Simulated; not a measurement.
The first iterations of a band of a periodic cell of 18 atoms, Th₈HS₈F (surface ThS(001), adsorbate HF).

The calculation used DFT PBE-D3(BJ), scalar-relativistic, plane waves, PAW. Settings: cutoff 420 eV, k mesh 2x2x1, fermi-dirac smearing 0.02 eV, no spin polarisation.

| Item | Value |
| --- | --- |
| movable images | 5 |
| climbing image | yes |
| spring | 10.0 eV/Å² |
| optimiser | fire |
| start path | IDPP |
| force threshold | 0.03 eV/Å |
| iteration limit | 10 |
| end points | relaxed |
| atoms held | 1, 2, 7, 8 |

Image 0:

```xyz
18
Lattice="5.6710 0.0000 0.0000 0.0000 5.6710 0.0000 0.0000 0.0000 21.5065" Properties=species:S:1:pos:R:3
Th 2.836 0.000 1.000
S 0.000 0.000 1.000
Th 2.843 2.847 3.828
S 0.008 2.829 3.834
Th 0.008 -0.005 3.832
S 2.845 0.011 3.817
Th 0.000 2.836 1.000
S 2.836 2.836 1.000
Th 2.847 -0.013 6.690
S 0.011 0.010 6.571
Th 2.848 2.811 9.226
S 0.013 2.798 9.981
Th 0.012 -0.012 9.264
S 2.848 -0.024 9.772
Th 0.012 2.840 6.665
S 2.847 2.824 6.566
F 0.004 4.998 11.884
H -0.001 4.068 11.552
```

Image 6:

```xyz
18
Lattice="5.6710 0.0000 0.0000 0.0000 5.6710 0.0000 0.0000 0.0000 21.5065" Properties=species:S:1:pos:R:3
Th 2.836 0.000 1.000
S 0.000 0.000 1.000
Th 2.876 2.960 3.861
S 0.042 2.732 3.773
Th 0.049 -0.101 3.863
S 2.891 0.129 3.773
Th 0.000 2.836 1.000
S 2.836 2.836 1.000
Th 2.865 -0.093 6.608
S 0.030 0.148 6.731
Th 2.875 3.125 9.585
S 0.017 2.518 9.388
Th 0.049 -0.259 9.583
S 2.908 0.348 9.387
Th 0.045 2.959 6.609
S 2.881 2.719 6.732
F 1.463 4.272 11.139
H -1.372 4.267 10.905
```

| iteration | highest image above the first end (eV) | largest band force component (eV/Å) |
| --- | --- | --- |
| 1 | 1.320 | 2.779 |
| 2 | 1.198 | 2.546 |
| 3 | 0.995 | 2.086 |

Problem. Does the band converge within its limit, and where does its top end?

Solution. The run ended unconverged. It ended after 10 iterations with the highest image 0.648 eV above the first end. The band didn't meet its force threshold, so its energies are provisional: the largest band force was still 0.80 eV/Å, and over the last iterations the top moved between 0.65 and 0.68 eV. Limits of this set-up: coarse k mesh, slab without dipole correction, a typed lattice constant that wasn't relaxed here.

Run time: 23 min on 2 threads of AMD EPYC 7571, with other jobs on the host, peak memory 2 GiB.
